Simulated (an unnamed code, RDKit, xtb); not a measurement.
# Isomers of C8H14, a sample narrowed down, part 2 of 2

A sample of isomers of C8H14 is drawn. Aim: find which of them has the lowest free energy at 298.15 K, then its properties. The sample is small against all isomers, and the most stable one of this formula need not be in it.

xtb, the unnamed code and PySCF; isolated molecules.

### Step 9. Energies at the top level

Single points at PBE0-D4/def2-TZVP on the refined geometries decide the order.

c818a, PBE0-D4/def2-TZVP:

Contents of input.yaml:

```yaml
crystal:
  periodic: [false, false, false]
  atoms:
    - {symbol: C, position_ang: [1.634299, -1.130259, 1.571348]}
    - {symbol: C, position_ang: [1.114682, -1.099224, 0.138423]}
    - {symbol: C, position_ang: [1.514492, 0.194496, -0.580874]}
    - {symbol: C, position_ang: [0.802799, 0.369676, -1.891823]}
    - {symbol: C, position_ang: [-0.267407, -0.355749, -2.251571]}
    - {symbol: C, position_ang: [-0.914049, -1.394035, -1.369457]}
    - {symbol: C, position_ang: [-2.440597, -1.307498, -1.438384]}
    - {symbol: C, position_ang: [-0.404419, -1.274756, 0.070889]}
    - {symbol: H, position_ang: [1.402788, -2.088819, 2.063067]}
    - {symbol: H, position_ang: [2.726750, -0.987452, 1.607198]}
    - {symbol: H, position_ang: [1.173293, -0.326734, 2.171261]}
    - {symbol: H, position_ang: [1.570550, -1.941709, -0.419259]}
    - {symbol: H, position_ang: [2.608315, 0.217143, -0.741617]}
    - {symbol: H, position_ang: [1.303688, 1.064114, 0.076010]}
    - {symbol: H, position_ang: [1.194469, 1.127460, -2.581497]}
    - {symbol: H, position_ang: [-0.723569, -0.190555, -3.236472]}
    - {symbol: H, position_ang: [-0.622622, -2.393935, -1.755865]}
    - {symbol: H, position_ang: [-2.791254, -0.322569, -1.087481]}
    - {symbol: H, position_ang: [-2.805116, -1.446251, -2.469006]}
    - {symbol: H, position_ang: [-2.909552, -2.079414, -0.806962]}
    - {symbol: H, position_ang: [-0.716127, -2.159785, 0.653847]}
    - {symbol: H, position_ang: [-0.885406, -0.398626, 0.549804]}
basis:
  gaussian:
    orbitals: def2-TZVP
total_charge: 0
hamiltonian:
  xc: {name: PBE0}
  dispersion: d4
```

The run is started by

```bash
$ dft run input.yaml --threads 2 --pin off --max-ram 5220MiB --events-out events.jsonl --progress --plain --runs-dir runs
```

Log:

```text
Warning: RAYON_NUM_THREADS=2 ignored (pool sized by the plan → 2); use --threads N
Functional definition: PBE0
  name "PBE0"
  parameter a = 0.25
  parameter kappa = 0.804
  parameter beta = 0.06672455060314922
  exchange = (1 - a)*pbe_x(kappa = kappa, mu = beta*pi^2/3) + a*exact_x
  correlation = pbe_c(beta = beta)
2056 factors; their error is unknown
mean field evaluation 1: about -8500.9121 eV, gradient 8.2e1 eV
mean field evaluation 2: about -8491.0972 eV, gradient 1.0e2 eV
mean field evaluation 4: about -8517.0756 eV, gradient 5.3e0 eV
mean field evaluation 8: about -8517.1401 eV, gradient 2.2e-1 eV
mean field evaluation 16: about -8517.0978 eV, gradient 3.8e-4 eV
mean field -8517.09781778 eV, -312.9975717071 hartree, gradient 6.7e-5 eV, S^2 0.000000; 0 other end points of the search recorded, 0 dependent functions left out
reference -8517.09785824 eV, -312.9975731941 hartree; 31, 31 occupied and 301, 301 virtual orbitals, 2056 factors
Total energy: -8517.56551492 eV, -313.0147592600 hartree
```

Wall time 17 s (2 threads of AMD EPYC 7R43 (Zen 3), shared host); peak memory 0.93 GiB.

### Step 10. c773c at PBE0-D4/def2-TZVP

Contents of input.yaml:

```yaml
crystal:
  periodic: [false, false, false]
  atoms:
    - symbol: C
      position_ang: [-0.334079, 1.719768, 1.741892]
    - symbol: C
      position_ang: [-0.186019, 0.195186, 1.756322]
    - symbol: C
      position_ang: [0.289525, -0.364192, 0.451230]
    - symbol: C
      position_ang: [1.427006, -1.045713, 0.222851]
    - symbol: C
      position_ang: [1.625708, -1.374180, -1.238846]
    - symbol: C
      position_ang: [2.690957, -0.474767, -1.879640]
    - symbol: C
      position_ang: [0.205130, -1.143072, -1.813240]
    - symbol: C
      position_ang: [-0.474822, -0.160339, -0.840341]
    - symbol: H
      position_ang: [-1.067917, 2.046782, 0.987908]
    - symbol: H
      position_ang: [-0.673971, 2.094732, 2.719875]
    - symbol: H
      position_ang: [0.626310, 2.205744, 1.505670]
    - symbol: H
      position_ang: [-1.166881, -0.254873, 2.004818]
    - symbol: H
      position_ang: [0.508238, -0.108034, 2.558187]
    - symbol: H
      position_ang: [2.172856, -1.278629, 0.991127]
    - symbol: H
      position_ang: [1.937767, -2.426257, -1.379059]
    - symbol: H
      position_ang: [2.832785, -0.720600, -2.944872]
    - symbol: H
      position_ang: [2.398947, 0.586434, -1.807836]
    - symbol: H
      position_ang: [3.664513, -0.585570, -1.375171]
    - symbol: H
      position_ang: [0.221348, -0.785904, -2.855941]
    - symbol: H
      position_ang: [-0.346988, -2.097250, -1.803141]
    - symbol: H
      position_ang: [-1.557823, -0.348828, -0.727110]
    - symbol: H
      position_ang: [-0.384767, 0.891076, -1.177095]
basis:
  gaussian:
    orbitals: def2-TZVP
hamiltonian:
  xc: pbe0
  dispersion: d4
```

The run is started by

```bash
$ dft run input.yaml --threads 2 --pin off --max-ram 5220MiB --events-out events.jsonl --progress --plain --runs-dir runs
```

Log:

```text
Warning: RAYON_NUM_THREADS=2 ignored (pool sized by the plan → 2); use --threads N
Functional definition: PBE0
  name "PBE0"
  parameter a = 0.25
  parameter kappa = 0.804
  parameter beta = 0.06672455060314922
  exchange = (1 - a)*pbe_x(kappa = kappa, mu = beta*pi^2/3) + a*exact_x
  correlation = pbe_c(beta = beta)
2056 factors; their error is unknown
mean field evaluation 1: about -8500.6152 eV, gradient 8.2e1 eV
mean field evaluation 2: about -8491.0600 eV, gradient 1.0e2 eV
mean field evaluation 4: about -8516.9611 eV, gradient 5.4e0 eV
mean field evaluation 8: about -8517.0302 eV, gradient 1.7e-1 eV
mean field evaluation 16: about -8516.9899 eV, gradient 5.5e-4 eV
mean field -8516.98986352 eV, -312.9936044612 hartree, gradient 3.8e-5 eV, S^2 0.000000; 0 other end points of the search recorded, 0 dependent functions left out
reference -8516.98990545 eV, -312.9936060023 hartree; 31, 31 occupied and 301, 301 virtual orbitals, 2056 factors
Total energy: -8517.44228196 eV, -313.0102305321 hartree
```

Wall time 18 s (2 threads of AMD EPYC 7R43 (Zen 3), shared host); peak memory 0.91 GiB.

### Step 11. The ranking

Energies in kcal/mol from c818a; G adds the thermal terms to the PBE0-D4/def2-TZVP energy. The columns left of the relaxed level are at the tight-binding geometries.

```csv
label,SMILES,spin,GFN2-xTB,HF/STO-3G,r2SCAN-D4/def2-SVP,"r2SCAN-D4/def2-SVP, relaxed",PBE0-D4/def2-TZVP,G,share at equilibrium
c818a,C[C@@H]1CC=C[C@H](C)C1,singlet,0.0,0.0,0.0,0.0,0.0,0.0,94.6 %
c773c,CCC1=C[C@H](C)CC1,singlet,1.3,1.2,3.9,3.8,2.8,1.7,5.1 %
c578a,C=C1CCC(C)(C)C1,singlet,0.1,3.9,4.8,4.6,4.2,3.5,0.3 %
c814b,C=C1CCC(C)CC1,singlet,3.6,5.1,5.5,5.4,5.2,5.6,< 0.1 %
c195b,C[C@@H]1CC=CCCC1,singlet,4.9,5.8,5.8,5.4,5.7,6.7,< 0.1 %
c507a,CC1CCC=CCC1,singlet,6.4,7.4,6.4,6.3,6.7,7.7,< 0.1 %
c154a,C=CCC1CCCC1,singlet,8.3,8.4,11.3,11.2,10.0,9.7,< 0.1 %
```

Lowest found: c818a, `C[C@@H]1CC=C[C@H](C)C1`, a singlet. Some bond lengths: C1–C2 1.525 Å, C2–C3 1.533 Å, C3–C4 1.502 Å, C4–C5 1.342 Å, C5–C6 1.508 Å, C6–C7 1.531 Å, C2–C8 1.531 Å, C6–C8 1.532 Å, C1–H9 1.102 Å, C1–H10 1.102 Å, C1–H11 1.104 Å, C2–H12 1.108 Å, C3–H13 1.106 Å, C3–H14 1.110 Å, C4–H15 1.097 Å, C5–H16 1.098 Å. Some angles: C1–C2–C3 111.7°, C1–C2–C8 112.2°, C3–C2–C8 109.6°, C2–C3–C4 112.6°, C3–C4–C5 123.3°, C4–C5–C6 123.9°, C5–C6–C7 111.2°, C5–C6–C8 110.7°, C7–C6–C8 111.7°, C2–C8–C6 112.4°.

```xyz
22

C     1.6343   -1.1303    1.5713
C     1.1147   -1.0992    0.1384
C     1.5145    0.1945   -0.5809
C     0.8028    0.3697   -1.8918
C    -0.2674   -0.3557   -2.2516
C    -0.9140   -1.3940   -1.3695
C    -2.4406   -1.3075   -1.4384
C    -0.4044   -1.2748    0.0709
H     1.4028   -2.0888    2.0631
H     2.7268   -0.9875    1.6072
H     1.1733   -0.3267    2.1713
H     1.5705   -1.9417   -0.4193
H     2.6083    0.2171   -0.7416
H     1.3037    1.0641    0.0760
H     1.1945    1.1275   -2.5815
H    -0.7236   -0.1906   -3.2365
H    -0.6226   -2.3939   -1.7559
H    -2.7913   -0.3226   -1.0875
H    -2.8051   -1.4463   -2.4690
H    -2.9096   -2.0794   -0.8070
H    -0.7161   -2.1598    0.6538
H    -0.8854   -0.3986    0.5498
```

### Step 12. Outcome

The summary covers parts 1 to 2.

| quantity | value |
| --- | --- |
| lowest structure found | C[C@@H]1CC=C[C@H](C)C1, singlet |
| next finalist | CCC1=C[C@H](C)CC1, singlet, 1.7 kcal/mol higher in G |
| share at equilibrium, among the finalists | 94.6 % |
| funnel | 42 starts, 41 minima at GFN2-xTB, 18 screening runs, 7 relaxed, 7 ranked |

In words: The search ends on `C[C@@H]1CC=C[C@H](C)C1`. Its margin of 1.7 kcal/mol is inside the likely error of PBE0-D4/def2-TZVP with harmonic terms (about 3 kcal/mol), so the order of the first two is not settled. GFN2-xTB, HF/STO-3G, r2SCAN-D4/def2-SVP and r2SCAN-D4/def2-SVP, relaxed already put its bonding pattern lowest among the structures in one piece. 25 minima inside the window were never screened. Lowest found is not proven lowest: the search is finite, and each finalist counts with one conformer. Only 14 drawn patterns were tried, so whole families of isomers are missing, and the result ranks this sample alone. The lowest isomer need not be the one that is made and kept in a bottle, which depends on barriers.
